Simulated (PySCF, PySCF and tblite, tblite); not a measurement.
# C₉H₅F₃: telling isomers apart by computed NMR, part 3 of 4

PySCF and tblite. Atoms count from 0. The steps go on from the part before.

## (16) Single-point energy, isomer D, conformer 1: B3LYP/def2-SVP in chloroform

Job settings and geometry (Å):

```
{"job": {"xc": "B3LYP", "basis": "def2-SVP", "solvent": "chloroform", "kind": "sp"}, "charge": 0, "multiplicity": 1}
C     -1.278998     3.038929     0.815144
C     -0.662097     2.049742     0.522919
C      0.014126     0.870169     0.181921
C      1.338251     0.679462    -0.034716
C      1.557689    -0.719888    -0.360963
C      2.720522    -1.317716    -0.642588
C      0.243332    -1.362095    -0.322517
C     -0.665050    -0.422877    -0.002659
C     -2.133660    -0.601430     0.155173
F     -2.565450    -0.283004     1.389881
F     -2.519722    -1.870035    -0.063227
F     -2.844054     0.161095    -0.696980
H     -1.806553     3.909103     1.069408
H      2.111864     1.420495     0.019774
H      2.771381    -2.368612    -0.872542
H      3.647518    -0.769387    -0.649533
H      0.063904    -2.401921    -0.518404
```

The program printed:

```text
coarse grid: 16136 points
cycle   1  E = -644.6236869484  dE =  2.126e+00  |g| = 9.812e-01  |ddm| = 5.364e+00
cycle   2  E = -644.4233942942  dE =  2.003e-01  |g| = 1.494e+00  |ddm| = 2.257e+00
cycle   3  E = -644.7971673951  dE = -3.738e-01  |g| = 1.475e-01  |ddm| = 1.401e+00
cycle   4  E = -644.8008294223  dE = -3.662e-03  |g| = 9.260e-02  |ddm| = 2.569e-01
cycle   5  E = -644.8029013058  dE = -2.072e-03  |g| = 2.948e-02  |ddm| = 1.122e-01
cycle   6  E = -644.8030982523  dE = -1.969e-04  |g| = 8.822e-03  |ddm| = 3.259e-02
cycle   7  E = -644.8031176437  dE = -1.939e-05  |g| = 2.240e-03  |ddm| = 9.676e-03
cycle   8  E = -644.8031188760  dE = -1.232e-06  |g| = 5.082e-04  |ddm| = 2.643e-03
final grid: 162544 points
cycle   9  E = -644.9112546024  dE = -5.151e-05  |g| = 6.496e-03  |ddm| = 5.359e-02
cycle  10  E = -644.9112500468  dE =  4.556e-06  |g| = 8.415e-03  |ddm| = 1.619e-02
cycle  11  E = -644.9112632929  dE = -1.325e-05  |g| = 1.039e-03  |ddm| = 8.970e-03
cycle  12  E = -644.9112635187  dE = -2.258e-07  |g| = 3.932e-04  |ddm| = 1.247e-03
cycle  13  E = -644.9112635544  dE = -3.572e-08  |g| = 1.523e-04  |ddm| = 4.944e-04
cycle  14  E = -644.9112635601  dE = -5.627e-09  |g| = 3.938e-05  |ddm| = 1.765e-04
cycle  15  E = -644.9112635604  dE = -3.424e-10  |g| = 1.395e-05  |ddm| = 5.039e-05
converged SCF energy = -644.9112635604
```

Wall time 16 s (1 thread of Arm Neoverse V1, shared host).

This run: HOMO -6.47 eV, LUMO -2.66 eV; dipole 4.52 D.

## (17) Averages, isomer D: properties at KT3/pcSseg-1 in chloroform

Job settings and geometry (Å):

```
{"job": {"study": "conf", "smiles": "C#CC1=CC(=C)C=C1C(F)(F)F", "search": {"seed": 5119, "n_embed": 45, "ff_keep": 10, "window": 2.5, "nmax": 2, "temps": [250, 298.15, 350], "t_ref": 298.15, "order": 0.0005}, "level": {"nmr": {"xc": "KT3", "basis": "pcSseg-1", "solvent": "chloroform"}, "sp": {"xc": "B3LYP", "basis": "def2-SVP", "solvent": "chloroform"}}, "kind": "conf"}, "charge": 0, "multiplicity": 1}
C     -1.278998     3.038929     0.815144
C     -0.662097     2.049742     0.522919
C      0.014126     0.870169     0.181921
C      1.338251     0.679462    -0.034716
C      1.557689    -0.719888    -0.360963
C      2.720522    -1.317716    -0.642588
C      0.243332    -1.362095    -0.322517
C     -0.665050    -0.422877    -0.002659
C     -2.133660    -0.601430     0.155173
F     -2.565450    -0.283004     1.389881
F     -2.519722    -1.870035    -0.063227
F     -2.844054     0.161095    -0.696980
H     -1.806553     3.909103     1.069408
H      2.111864     1.420495     0.019774
H      2.771381    -2.368612    -0.872542
H      3.647518    -0.769387    -0.649533
H      0.063904    -2.401921    -0.518404
```

The program printed:

```text
conformer  sym    E(xTB)   E(DFT)   G(298.15 K)  weight  dipole/D
    1     Cs      0.000    0.000    0.000   1.0000    4.518

mean shielding (ppm) by class
class atoms           250 K   298.15 K      350 K
  0 C  0             96.356     96.356     96.356
  1 C  1            108.479    108.479    108.479
  2 C  2              66.76      66.76      66.76
  3 C  3             58.006     58.006     58.006
  4 C  4             40.194     40.194     40.194
  5 C  5              52.35      52.35      52.35
  6 C  6             63.316     63.316     63.316
  7 C  7             53.422     53.422     53.422
  8 C  8             54.963     54.963     54.963
  9 F  9,10,11      240.236    240.236    240.236
 10 H  12            27.996     27.996     27.996
 11 H  13            25.023     25.023     25.023
 12 H  14            25.156     25.156     25.156
 13 H  15            25.171     25.171     25.171
 14 H  16            25.056     25.056     25.056
```

The search (ETKDG and KDG, MMFF94s, GFN2-xTB) embedded 45 structures, kept 1 distinct ones after the force field and 1 after xTB; 1 was carried on (window 2.5 kcal/mol at the search's own energies). Energies: B3LYP/def2-SVP in chloroform with D3(BJ).

The conformers at 298 K:

```csv
no.,group,mirror pair,ΔE xTB,ΔE DFT,ΔG,weight (%),μ (D),"A, B, C (GHz)"
1,Cs,no,0.00,0.00,0.00,100.0,4.52,"1.32, 0.83, 0.56"
```

Energies in kcal/mol. ΔG holds xTB vibrations and rotation, symmetry numbers and mirror pairs.

Shifts against references run at the same level (¹H TMS 31.75, ¹³C TMS 185.3 ppm of shielding), by class of atoms, at 298 K:

```csv
atoms,environment,average
C4,fully substituted alkene carbon,145.1
C5,terminal =CH2 carbon,133.0
C7,fully substituted alkene carbon,131.9
C8,CF3 carbon,130.3
C3,alkene CH,127.3
C6,alkene CH,122.0
C2,fully substituted alkene carbon,118.5
C0,terminal alkyne carbon,88.9
C1,alkyne carbon,76.8
H13,hydrogen on an alkene CH,6.72
H16,hydrogen on an alkene CH,6.69
H14,hydrogen on a terminal =CH2 carbon,6.59
H15,hydrogen on a terminal =CH2 carbon,6.57
H12,hydrogen on a terminal alkyne carbon,3.75
"F9, F10, F11",fluorine of a CF3 group,240.2 (σ)
```

Effective distances for nuclear Overhauser effects, ⟨r⁻⁶⟩^(−1/6) over all pairs of two classes (Å): H14···H15 1.84; H14···H16 2.73; H13···H15 2.76; H15···H16 3.94; H13···H14 3.95.

## (18) GFN2-xTB relaxation, isomer E, conformer 1

Job settings and geometry (Å):

```
{"job": {"xc": "GFN2-xTB", "basis": "xTB", "kind": "relax"}, "charge": 0, "multiplicity": 1}
C     -3.720500     0.390700    -0.000700
C     -2.582600     0.065800    -0.084800
C     -1.215000    -0.335700    -0.161100
C     -0.783100    -1.524200    -0.581700
C      0.666000    -1.552300    -0.518900
C      1.121700    -0.361800    -0.090700
C      2.537700     0.060300     0.108400
F      3.422100    -0.925900    -0.201000
F      2.873500     1.125500    -0.652400
F      2.788500     0.399800     1.405300
C     -0.053100     0.467100     0.160900
C     -0.059100     1.727900     0.611200
H     -4.755500     0.689700     0.076900
H     -1.385500    -2.366400    -0.893600
H      1.264500    -2.395500    -0.804500
H     -0.987000     2.272700     0.778900
H      0.860100     2.274300     0.837800
```

The program printed:

```text
step      E/eV     max force
  0    -976.85410    2.721
  1    -976.76437    6.064
  2    -976.95422    0.707
  3    -976.96178    0.558
  4    -976.96780    0.188
  5    -976.97200    0.168
  6    -976.97398    0.166
  7    -976.97529    0.100
  8    -976.97651    0.068
  9    -976.97738    0.072
 10    -976.97769    0.037
 11    -976.97769    0.037
 12    -976.97778    0.030
 13    -976.97792    0.034
 14    -976.97801    0.073
 15    -976.97807    0.089
 16    -976.97819    0.032
 17    -976.97839    0.049
 18    -976.97854    0.053
 19    -976.97877    0.046
 20    -976.97906    0.050
 21    -976.97942    0.057
 22    -976.97983    0.072
 23    -976.98027    0.054
 24    -976.98063    0.043
 25    -976.98087    0.034
 26    -976.98105    0.034
 27    -976.98119    0.033
 28    -976.98132    0.023
 29    -976.98140    0.019
 30    -976.98146    0.018
 31    -976.98149    0.017
 32    -976.98152    0.015
 33    -976.98154    0.013
 34    -976.98156    0.014
 35    -976.98158    0.015
 36    -976.98161    0.011
 37    -976.98162    0.010
 38    -976.98163    0.008
 39    -976.98164    0.008
 40    -976.98165    0.008
 41    -976.98165    0.005
 42    -976.98166    0.004
```

Relaxing gained 0.128 eV and moved the atoms by 0.05 Å on average (rms).

## (19) Shieldings, isomer E, conformer 1: KT3/pcSseg-1 in chloroform

Job settings and geometry (Å):

```
{"job": {"xc": "KT3", "basis": "pcSseg-1", "solvent": "chloroform", "kind": "nmr", "pop": false}, "charge": 0, "multiplicity": 1}
C     -3.679014     0.458976     0.026362
C     -2.547136     0.063860    -0.071704
C     -1.220892    -0.370652    -0.176772
C     -0.761855    -1.580605    -0.591801
C      0.677488    -1.581238    -0.538861
C      1.105644    -0.376304    -0.091946
C      2.507402     0.060989     0.114582
F      3.397699    -0.893115    -0.190619
F      2.833735     1.138335    -0.631884
F      2.759744     0.422284     1.391257
C     -0.058631     0.470035     0.166184
C     -0.084465     1.727848     0.610616
H     -4.671943     0.788202     0.106625
H     -1.357435    -2.414840    -0.911825
H      1.298071    -2.414323    -0.814660
H     -1.021695     2.239169     0.757133
H      0.816284     2.273409     0.837402
```

The program printed:

```text
coarse grid: 16136 points
cycle   1  E = -654.2192644405  dE =  2.024e+00  |g| = 1.158e+00  |ddm| = 4.639e+00
cycle   2  E = -653.7715929896  dE =  4.477e-01  |g| = 2.036e+00  |ddm| = 2.431e+00
cycle   3  E = -654.4331349233  dE = -6.615e-01  |g| = 2.522e-01  |ddm| = 1.714e+00
cycle   4  E = -654.4449052917  dE = -1.177e-02  |g| = 1.415e-01  |ddm| = 4.139e-01
cycle   5  E = -654.4501629197  dE = -5.258e-03  |g| = 4.248e-02  |ddm| = 1.775e-01
cycle   6  E = -654.4505939482  dE = -4.310e-04  |g| = 1.495e-02  |ddm| = 5.372e-02
cycle   7  E = -654.4506416687  dE = -4.772e-05  |g| = 6.582e-03  |ddm| = 1.760e-02
cycle   8  E = -654.4506535581  dE = -1.189e-05  |g| = 1.785e-03  |ddm| = 7.177e-03
cycle   9  E = -654.4506543019  dE = -7.438e-07  |g| = 4.763e-04  |ddm| = 1.840e-03
final grid: 162544 points
cycle  10  E = -654.5654836273  dE = -3.235e-04  |g| = 3.796e-02  |ddm| = 2.233e-01
cycle  11  E = -654.5651054136  dE =  3.782e-04  |g| = 6.256e-02  |ddm| = 7.597e-02
cycle  12  E = -654.5656759010  dE = -5.705e-04  |g| = 5.312e-03  |ddm| = 4.996e-02
cycle  13  E = -654.5656828231  dE = -6.922e-06  |g| = 1.630e-03  |ddm| = 7.104e-03
cycle  14  E = -654.5656834760  dE = -6.529e-07  |g| = 5.073e-04  |ddm| = 1.801e-03
cycle  15  E = -654.5656835191  dE = -4.306e-08  |g| = 2.921e-04  |ddm| = 6.777e-04
cycle  16  E = -654.5656835430  dE = -2.389e-08  |g| = 5.551e-05  |ddm| = 2.926e-04
cycle  17  E = -654.5656835436  dE = -6.257e-10  |g| = 2.718e-05  |ddm| = 6.808e-05
converged SCF energy = -654.5656835436

GIAO shielding tensors (ppm)
atom      isotropic    diamagn.    paramagn.     s11        s22        s33       span
  0 C       99.388     257.985    -158.597     39.791     63.233    195.140    155.349
  1 C      108.736     240.554    -131.818     18.375     22.175    285.658    267.284
  2 C       69.247     256.260    -187.013     -8.823     79.223    137.342    146.165
  3 C       52.061     245.852    -193.791    -38.081     51.882    142.381    180.463
  4 C       53.245     245.938    -192.693    -27.426     39.400    147.761    175.187
  5 C       65.593     264.931    -199.338     -4.847     72.872    128.755    133.602
  6 C       55.013     242.377    -187.363     50.176     52.495     62.369     12.193
  7 F      251.059     472.064    -221.005    174.506    229.419    349.251    174.745
  8 F      224.341     476.751    -252.410    141.593    210.760    320.671    179.078
  9 F      224.564     476.734    -252.170    141.892    211.046    320.754    178.862
 10 C       42.517     254.571    -212.054    -46.083     36.542    137.091    183.174
 11 C       57.083     254.695    -197.611    -26.102     27.936    169.417    195.519
 12 H       28.117      35.439      -7.322     24.029     24.782     35.539     11.511
 13 H       24.819      31.801      -6.981     23.344     23.441     27.672      4.327
 14 H       24.683      31.923      -7.239     22.818     23.303     27.929      5.111
 15 H       24.849      29.424      -4.576     22.743     23.553     28.250      5.507
 16 H       24.993      30.162      -5.168     22.727     23.149     29.104      6.377
```

It took 32 s on 1 thread of Arm Neoverse V1, shared host.

In short: HOMO -5.71 eV, LUMO -3.48 eV; dipole 2.47 D.

## (20) Single-point energy, isomer E, conformer 1: B3LYP/def2-SVP in chloroform

The job, as its differences from that of step 19:

```diff
@@ -1,2 +1,2 @@
-{"job": {"xc": "KT3", "basis": "pcSseg-1", "solvent": "chloroform", "kind": "nmr", "pop": false}, "charge": 0, "multiplicity": 1}
+{"job": {"xc": "B3LYP", "basis": "def2-SVP", "solvent": "chloroform", "kind": "sp"}, "charge": 0, "multiplicity": 1}
 C     -3.679014     0.458976     0.026362
```

The program printed:

```text
coarse grid: 16136 points
cycle   1  E = -644.6291760765  dE =  2.123e+00  |g| = 9.744e-01  |ddm| = 5.382e+00
cycle   2  E = -644.4376131382  dE =  1.916e-01  |g| = 1.473e+00  |ddm| = 2.186e+00
cycle   3  E = -644.8020984424  dE = -3.645e-01  |g| = 1.265e-01  |ddm| = 1.360e+00
cycle   4  E = -644.8050823853  dE = -2.984e-03  |g| = 6.682e-02  |ddm| = 2.110e-01
cycle   5  E = -644.8061333379  dE = -1.051e-03  |g| = 2.061e-02  |ddm| = 8.714e-02
cycle   6  E = -644.8062410060  dE = -1.077e-04  |g| = 5.278e-03  |ddm| = 2.618e-02
cycle   7  E = -644.8062468293  dE = -5.823e-06  |g| = 2.336e-03  |ddm| = 6.971e-03
final grid: 162544 points
cycle   8  E = -644.9136248629  dE = -4.323e-05  |g| = 8.975e-03  |ddm| = 4.645e-02
cycle   9  E = -644.9135813117  dE =  4.355e-05  |g| = 1.591e-02  |ddm| = 2.478e-02
cycle  10  E = -644.9136425209  dE = -6.121e-05  |g| = 2.586e-03  |ddm| = 1.624e-02
cycle  11  E = -644.9136441495  dE = -1.629e-06  |g| = 4.232e-04  |ddm| = 2.514e-03
cycle  12  E = -644.9136441841  dE = -3.464e-08  |g| = 1.668e-04  |ddm| = 5.730e-04
cycle  13  E = -644.9136441904  dE = -6.338e-09  |g| = 6.753e-05  |ddm| = 2.253e-04
cycle  14  E = -644.9136441916  dE = -1.129e-09  |g| = 1.377e-05  |ddm| = 7.680e-05
cycle  15  E = -644.9136441916  dE = -3.411e-11  |g| = 6.143e-06  |ddm| = 1.968e-05
converged SCF energy = -644.9136441916
```

It took 17 s on 1 thread of Arm Neoverse V1, shared host.

Key values: HOMO -6.36 eV, LUMO -2.77 eV; dipole 2.44 D.

## (21) Averages, isomer E: properties at KT3/pcSseg-1 in chloroform

Job settings and geometry (Å):

```
{"job": {"study": "conf", "smiles": "C#CC1=CC=C(C(F)(F)F)C1=C", "search": {"seed": 5119, "n_embed": 45, "ff_keep": 10, "window": 2.5, "nmax": 2, "temps": [250, 298.15, 350], "t_ref": 298.15, "order": 0.0005}, "level": {"nmr": {"xc": "KT3", "basis": "pcSseg-1", "solvent": "chloroform"}, "sp": {"xc": "B3LYP", "basis": "def2-SVP", "solvent": "chloroform"}}, "kind": "conf"}, "charge": 0, "multiplicity": 1}
C     -3.679014     0.458976     0.026362
C     -2.547136     0.063860    -0.071704
C     -1.220892    -0.370652    -0.176772
C     -0.761855    -1.580605    -0.591801
C      0.677488    -1.581238    -0.538861
C      1.105644    -0.376304    -0.091946
C      2.507402     0.060989     0.114582
F      3.397699    -0.893115    -0.190619
F      2.833735     1.138335    -0.631884
F      2.759744     0.422284     1.391257
C     -0.058631     0.470035     0.166184
C     -0.084465     1.727848     0.610616
H     -4.671943     0.788202     0.106625
H     -1.357435    -2.414840    -0.911825
H      1.298071    -2.414323    -0.814660
H     -1.021695     2.239169     0.757133
H      0.816284     2.273409     0.837402
```

The program printed:

```text
conformer  sym    E(xTB)   E(DFT)   G(298.15 K)  weight  dipole/D
    1     Cs      0.000    0.000    0.000   1.0000    2.442

mean shielding (ppm) by class
class atoms           250 K   298.15 K      350 K
  0 C  0             99.388     99.388     99.388
  1 C  1            108.736    108.736    108.736
  2 C  2             69.247     69.247     69.247
  3 C  3             52.061     52.061     52.061
  4 C  4             53.245     53.245     53.245
  5 C  5             65.593     65.593     65.593
  6 C  6             55.014     55.014     55.014
  7 F  7,8,9        233.321    233.321    233.321
  8 C  10            42.517     42.517     42.517
  9 C  11            57.083     57.083     57.083
 10 H  12            28.117     28.117     28.117
 11 H  13            24.819     24.819     24.819
 12 H  14            24.683     24.683     24.683
 13 H  15            24.849     24.849     24.849
 14 H  16            24.993     24.993     24.993
```

The search (ETKDG and KDG, MMFF94s, GFN2-xTB) embedded 45 structures, kept 1 distinct ones after the force field and 1 after xTB; 1 was carried on (window 2.5 kcal/mol at the search's own energies). Energies: B3LYP/def2-SVP in chloroform with D3(BJ).

The conformers at 298 K:

```csv
no.,group,mirror pair,ΔE xTB,ΔE DFT,ΔG,weight (%),μ (D),"A, B, C (GHz)"
1,Cs,no,0.00,0.00,0.00,100.0,2.44,"2.20, 0.58, 0.50"
```

Energies in kcal/mol. ΔG holds xTB vibrations and rotation, symmetry numbers and mirror pairs.

Shifts against references run at the same level (¹H TMS 31.75, ¹³C TMS 185.3 ppm of shielding), by class of atoms, at 298 K:

```csv
atoms,environment,average
C10,fully substituted alkene carbon,142.8
C3,alkene CH,133.2
C4,alkene CH,132.1
C6,CF3 carbon,130.3
C11,terminal =CH2 carbon,128.2
C5,fully substituted alkene carbon,119.7
C2,fully substituted alkene carbon,116.1
C0,terminal alkyne carbon,85.9
C1,alkyne carbon,76.6
H14,hydrogen on an alkene CH,7.06
H13,hydrogen on an alkene CH,6.93
H15,hydrogen on a terminal =CH2 carbon,6.90
H16,hydrogen on a terminal =CH2 carbon,6.75
H12,hydrogen on a terminal alkyne carbon,3.63
"F7, F8, F9",fluorine of a CF3 group,233.3 (σ)
```

Effective distances for nuclear Overhauser effects, ⟨r⁻⁶⟩^(−1/6) over all pairs of two classes (Å): H15···H16 1.84; H13···H14 2.66; H12···H15 3.98.

## (22) Shieldings, isomer B, conformer 1: PBE0/pcSseg-1

Job settings and geometry (Å):

```
{"job": {"xc": "PBE0", "basis": "pcSseg-1", "grid": 1, "kind": "nmr", "pop": false}, "charge": 0, "multiplicity": 1}
C      4.160558    -0.266602     0.702081
C      3.019313    -0.656337     0.727695
C      1.690485    -1.114713     0.759832
C      0.632239    -0.390830     0.322599
C      0.643426     0.953081    -0.247738
C     -0.625801     1.296414    -0.549191
C     -1.504006     0.187202    -0.184723
C     -2.982406     0.210248    -0.375773
F     -3.313367     0.373329    -1.666274
F     -3.556206    -0.924340     0.041808
F     -3.554317     1.219016     0.300018
C     -0.762116    -0.819167     0.334239
H      5.162955     0.070006     0.682051
H      1.535202    -2.111441     1.164582
H      1.537108     1.540642    -0.388355
H     -0.979134     2.218342    -0.984658
H     -1.110933    -1.772820     0.697444
```

The program printed:

```text
final grid: 74880 points
cycle   1  E = -644.4795882166  dE =  2.283e+00  |g| = 9.276e-01  |ddm| = 4.475e+00
cycle   2  E = -644.3481045905  dE =  1.315e-01  |g| = 1.336e+00  |ddm| = 1.504e+00
cycle   3  E = -644.6334005438  dE = -2.853e-01  |g| = 9.903e-02  |ddm| = 8.471e-01
cycle   4  E = -644.6346717939  dE = -1.271e-03  |g| = 6.744e-02  |ddm| = 1.489e-01
cycle   5  E = -644.6357166924  dE = -1.045e-03  |g| = 1.917e-02  |ddm| = 7.023e-02
cycle   6  E = -644.6358031019  dE = -8.641e-05  |g| = 5.044e-03  |ddm| = 2.378e-02
cycle   7  E = -644.6358089736  dE = -5.872e-06  |g| = 2.503e-03  |ddm| = 6.920e-03
cycle   8  E = -644.6358105123  dE = -1.539e-06  |g| = 4.202e-04  |ddm| = 2.505e-03
cycle   9  E = -644.6358105367  dE = -2.441e-08  |g| = 2.933e-04  |ddm| = 5.283e-04
cycle  10  E = -644.6358105562  dE = -1.949e-08  |g| = 1.125e-04  |ddm| = 2.957e-04
cycle  11  E = -644.6358105590  dE = -2.844e-09  |g| = 4.824e-05  |ddm| = 1.188e-04
cycle  12  E = -644.6358105595  dE = -4.527e-10  |g| = 7.816e-06  |ddm| = 3.972e-05
converged SCF energy = -644.6358105595

GIAO shielding tensors (ppm)
atom      isotropic    diamagn.    paramagn.     s11        s22        s33       span
  0 C       78.399     258.377    -179.978     33.292     34.644    167.261    133.969
  1 C      100.238     251.919    -151.681     -0.231      5.609    295.336    295.567
  2 C       56.036     252.010    -195.974    -31.989     45.590    154.507    186.496
  3 C       23.232     259.102    -235.870    -84.803     17.062    137.437    222.240
  4 C       57.414     249.713    -192.299    -44.249     65.088    151.402    195.652
  5 C       47.808     250.601    -202.794    -55.355     53.045    145.733    201.088
  6 C       40.340     267.691    -227.351    -48.806     49.694    120.131    168.936
  7 C       56.104     240.973    -184.869     50.682     54.722     62.907     12.225
  8 F      249.368     471.493    -222.125    167.137    244.365    336.602    169.465
  9 F      265.699     472.480    -206.781    187.555    255.198    354.345    166.790
 10 F      249.538     471.087    -221.549    167.344    244.541    336.729    169.385
 11 C       55.551     248.718    -193.167    -36.505     56.705    146.453    182.958
 12 H       27.554      33.231      -5.677     24.228     24.861     33.574      9.347
 13 H       25.163      28.635      -3.472     21.387     25.458     28.644      7.257
 14 H       24.703      32.217      -7.515     22.385     23.599     28.125      5.740
 15 H       24.790      31.541      -6.750     23.035     23.539     27.796      4.761
 16 H       25.064      33.159      -8.095     23.086     23.480     28.627      5.541
```

It took 30 s on 1 thread of Arm Neoverse V1, shared host; peak memory 1.2 GiB.

Key values: HOMO -7.04 eV, LUMO -3.04 eV; dipole 3.78 D.

(Continued in part 4 of 4.)
